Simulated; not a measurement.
# Mo2C: a trial structure relaxed, part 2 of 2

Where does this trial cell of Mo2C go when cell and atoms are let free?

DFT PBE, scalar-relativistic, plane waves, PAW.

## 4. Spin check on a coarse mesh

File input.yaml:

```yaml
crystal:
  lattice:
    - [4.143123132, 0.0, 0.0]
    - [-2.071561566, 3.5880498833, 0.0]
    - [0.0, 0.0, 8.1619283109]
  atoms:
    - { symbol: Mo, position: [0.0, 0.0, 0.25], spin: 1.0 }
    - { symbol: Mo, position: [0.0, 0.0, 0.75], spin: 1.0 }
    - { symbol: Mo, position: [0.3333333333, 0.6666666667, 0.75], spin: 1.0 }
    - { symbol: Mo, position: [0.6666666667, 0.3333333333, 0.25], spin: 1.0 }
    - { symbol: C, position: [0.0, 0.0, 0.0] }
    - { symbol: C, position: [0.0, 0.0, 0.5] }
basis:
  ecutwfc: 420
kpoints:
  mp_grid: { grid: [6, 6, 2] }
hamiltonian:
  xc: pbe
scf:
  occupations: { method: gaussian, width: 0.1 }
  lower_state_search: "off"
output:
  forces: true
  stress: true
  eigenvalues: true
  populations: true
magnetization:
  spin_polarized: true
```

Run with:

```bash
$ dft run input.yaml --threads 1 --pin off --max-ram 2560MiB --backend cpu --events-out ev --progress --plain --runs-dir out
```

The log of the run (excerpt; [...] marks lines left out):

```text
[...]
SCF converged after 18 iterations
Magnetization: 0.0000 μB (32.0000 up, 32.0000 down)
Absolute magnetization: 0.0000 μB (∫|ρ↑−ρ↓|, with the PAW one-centre terms)
Spin contamination: 0.0000 ħ² per cell (⟨S²⟩ above its minimum at these occupations)
Per-site moments (μB) at R_I (Å): [(-7.647083247538222e-7, 0.8416988570615627), (-7.647083247862012e-7, 0.8416988570615624), (3.7802490547373884e-6, 0.9867137179101054), (3.78024905468404e-6, 0.9867137179101054), (-2.3172113448485945e-6, 0.8416988570615627), (-2.31721134494057e-6, [...]
Free energy (F): -20312.677776 eV
[...]
E sigma→0 (E₀):  -20312.671027 eV
Entropy (-TS):   -0.013499 eV (-2.250 meV/atom)
Fermi energy:    10.186969 eV
[...]
--- Forces (eV/Å), atoms counted from 1 ---
  atom   1  Mo     0.00000000     0.00000000    -0.00000000
  atom   2  Mo     0.00000000    -0.00000000     0.00000000
  atom   3  Mo     0.00000000     0.00000000    -0.00000000
  atom   4  Mo     0.00000000    -0.00000000     0.00000000
  atom   5  C     -0.00000000    -0.00000000     0.00000000
  atom   6  C     -0.00000000     0.00000000     0.00000000
[...]
--- Stress (GPa, compression-positive) ---
        0.222024       0.000000      -0.000000
        0.000000       0.222024      -0.000000
       -0.000000      -0.000000      -0.589666
  P = ⅓ Tr σ = -0.0485 GPa (-0.485 kbar)
--- Band table (eV; the first three rows and the last of 28) ---
[...]
--- Löwdin populations: 6 sites ---
  site symbol       q [e]    m [muB]
     0     Mo     13.6782    -0.0000
     1     Mo     13.6782    -0.0000
     2     Mo     13.6320     0.0000
     3     Mo     13.6320     0.0000
     4      C      4.5999    -0.0000
     5      C      4.5999    -0.0000
  spilling = 0.002808 (of n_electrons = 64.000000)
```

Wall time 14 s (1 thread of Intel Xeon Platinum 8259CL at 2.50GHz (Skylake/Cascade Lake), shared host); peak memory 0.47 GiB.

Site by site:

| atom | Löwdin electrons |
| --- | --- |
| Mo1 | 13.68 |
| Mo2 | 13.68 |
| Mo3 | 13.63 |
| Mo4 | 13.63 |
| C5 | 4.60 |
| C6 | 4.60 |

The Löwdin counts miss 0.18 of the 64 electrons, which the atomic orbitals do not span, so they are no charges.

The same cell is solved with trial moments on Mo. The largest site moment that stays is 0.00 μB and the cell's total 0.00 μB. The workflow keeps spin only above 0.25 μB on a site, so the next run goes without spin.

## 5. Full relaxation

The end of the coarse run is made exact in the group found at a tolerance of 0.06 Å and reduced to its primitive cell.

File input.yaml:

```yaml
crystal:
  lattice:
    - [4.143123132, 0.0, 0.0]
    - [-2.071561566, 3.5880498833, 0.0]
    - [0.0, 0.0, 8.1619283109]
  atoms:
    - { symbol: Mo, position: [0.0, 0.0, 0.25] }
    - { symbol: Mo, position: [0.0, 0.0, 0.75] }
    - { symbol: Mo, position: [0.3333333333, 0.6666666667, 0.75] }
    - { symbol: Mo, position: [0.6666666667, 0.3333333333, 0.25] }
    - { symbol: C, position: [0.0, 0.0, 0.0] }
    - { symbol: C, position: [0.0, 0.0, 0.5] }
basis:
  ecutwfc: 420
kpoints:
  mp_grid: { grid: [12, 12, 6] }
hamiltonian:
  xc: pbe
scf:
  occupations: { method: gaussian, width: 0.1 }
output:
  forces: true
  stress: true
  eigenvalues: true
relax:
  adjacent_minimum: "off"
  f_tol: 0.01
  max_steps: 80
  cell: { stress_tol: 0.05 }
```

Run with:

```bash
$ dft run input.yaml --threads 1 --pin off --max-ram 2560MiB --backend cpu --events-out ev --progress --plain --runs-dir out
```

The log of the run (excerpt; [...] marks lines left out):

```text
Warning: RAYON_NUM_THREADS=1 ignored (pool sized by the plan → 1); use --threads N
[...]
[... 4 set-up lines as earlier in the session ...]
[...]
Crystal: 6 atoms, lattice volume = 121.333 Å³
Basis set: ecut = 420 eV, 2343 PW (Γ), exchange–correlation on 60×60×120 points (8 copies of the dense FFT grid, shifted against one another)
Bands: 39, of which v1, the nominal top of the filled ones, is band 32 counted from 1 (31 counted from 0)
[... 1 set-up line as earlier in the session ...]
Space group: P63/mmc (ITA 194), of the structure as read, at distance tolerance 5.0e-5 Å
k-points: 76 of 864
[...]
SCF iter   1: F=—  HF=-20312.726800 eV  |F-HF|=—  |Δ(HF+E_count)|=         —  Δρ=1.90e-2  dr2=9.62e-1  ethr=1.77e-3  ⟨swp⟩=5.2  Hψ=10568  notcnv=0
[...]
  atom   6  C     -0.00000000     0.00000000     0.00000000
[...]
--- Stress (GPa, compression-positive) ---
       -0.026300       0.000000       0.000000
        0.000000      -0.026300       0.000000
        0.000000       0.000000      -0.047641
  P = ⅓ Tr σ = -0.0334 GPa (-0.334 kbar)
--- Band table (eV; the first three rows and the last of 76) ---
[...]
--- Relaxed structure (1 steps of the walk, 1 accepted, 1 SCFs on fresh bases) ---
  F+E_penalty+E_count = -20312.62672629 eV   max|allowed force component| = 6.661e-16 eV/Å   (the final SCF, on the basis selected at the relaxed cell)
  cell:  # Å, volume = 121.3330 Å³
    - [4.143123131989061, 0.0, 0.0]
    - [-2.0715615659945303, 3.5880498833094743, 0.0]
    - [0.0, 0.0, 8.1619283109]
  atoms:
    - { symbol: Mo, position: [0.0, 0.0, 0.25] }
    - { symbol: Mo, position: [0.0, 0.0, 0.7499999999999999] }
    - { symbol: Mo, position: [0.33333333333333326, 0.6666666666666666, 0.7499999999999999] }
    - { symbol: Mo, position: [0.6666666666666666, 0.33333333333333326, 0.25] }
    - { symbol: C, position: [0.0, 0.0, 0.0] }
    - { symbol: C, position: [0.0, 0.0, 0.5] }
```

It took 35 s on 1 thread of Intel Xeon Platinum 8259CL at 2.50GHz (Skylake/Cascade Lake), shared host; peak memory 0.6 GiB.

Step by step:

```csv
step,energy from step 1 (eV/cell),largest force component (eV/Å),pressure (GPa),volume (Å³)
1,0.0000,0.0000,-0.03,121.33
2,0.0000,0.0000,-0.03,121.33
```

Step 1 is the start. Step 2 repeats the geometry before it on a plane-wave basis chosen anew for that cell, so its energy need not be comparable with the rows above.

|  | before | after | change |
| --- | --- | --- | --- |
| a (Å) | 4.143 | 4.143 | 0.0 % |
| b (Å) | 4.143 | 4.143 | 0.0 % |
| c (Å) | 8.162 | 8.162 | 0.0 % |
| volume (Å³/atom) | 20.22 | 20.22 | 0.0 % |
| shortest distance (Å) | 2.040 | 2.040 | 0.0 % |
| space group (0.01 Å) | P6_3/mmc | P6_3/mmc | same |

Forces and stress were held to the start's 24 operations: a distortion of lower symmetry was not tested.

## 6. A further run, with the input changed

Changes to input.yaml since step 5:

```diff
@@ -6,3 +6,3 @@
   atoms:
-    - { symbol: Mo, position: [0.0, 0.0, 0.25] }
+    - { symbol: Mo, position: [0.0, 0.0, 0.25], spin: 2.0 }
     - { symbol: Mo, position: [0.0, 0.0, 0.75] }
@@ -20,10 +20,6 @@
   occupations: { method: gaussian, width: 0.1 }
+  max_iter: 100
 output:
   forces: true
+  eigenvalues: true
   stress: true
-  eigenvalues: true
-relax:
-  adjacent_minimum: "off"
-  f_tol: 0.01
-  max_steps: 80
-  cell: { stress_tol: 0.05 }
```

Run with:

```bash
$ dft run input.yaml --threads 1 --pin off --max-ram 2560MiB --backend cpu --events-out ev --progress --plain --runs-dir out
```

The log of the run:

```text
Error: inconsistent input (magnetization.spin_polarized): false but per-atom `spin:`, `per_species`, `initial_magnetization`, `magnetic_field`, or `spin_locking` is set
```

Run time: 0.03 s. Hardware: 1 thread of Intel Xeon Platinum 8259CL at 2.50GHz (Skylake/Cascade Lake), shared host; peak memory 0.042 GiB.

## 7. Why it ended so

Nothing was computed: the input was turned down at the start. The line that matters: «inconsistent input (magnetization.spin_polarized): false but per-atom `spin:`, `per_species`, `initial_magnetization`, `magnetic_field`, or `spin_locking` is set»

Starting moments are given, but spin polarisation is off.

What to do: make the spin settings agree.

## 8. Summary of results

What follows sums up all 2 parts. Changes of volume or cell count from the first structure of part 1.

| quantity | value |
| --- | --- |
| symmetry at the end (tolerance 0.05 Å) | space group P6_3/mmc (No. 194) |
| conventional cell | a = 4.143 Å, b = 4.143 Å, c = 8.162 Å, α = 90.00°, β = 90.00°, γ = 120.00° |
| volume | 20.22 Å³/atom |
| energy over the elements | +2.23 eV/atom |
| gap on the mesh | none (metal) |

In words: The space group P6_3/mmc (No. 194) is kept, and the volume per atom grows by 21.1 % from the first guess. The formation energy is positive, so the separate elements lie lower. No finished test with a distortion of lower symmetry is shown, so the end may be a saddle point. Other magnetic orders were not searched.
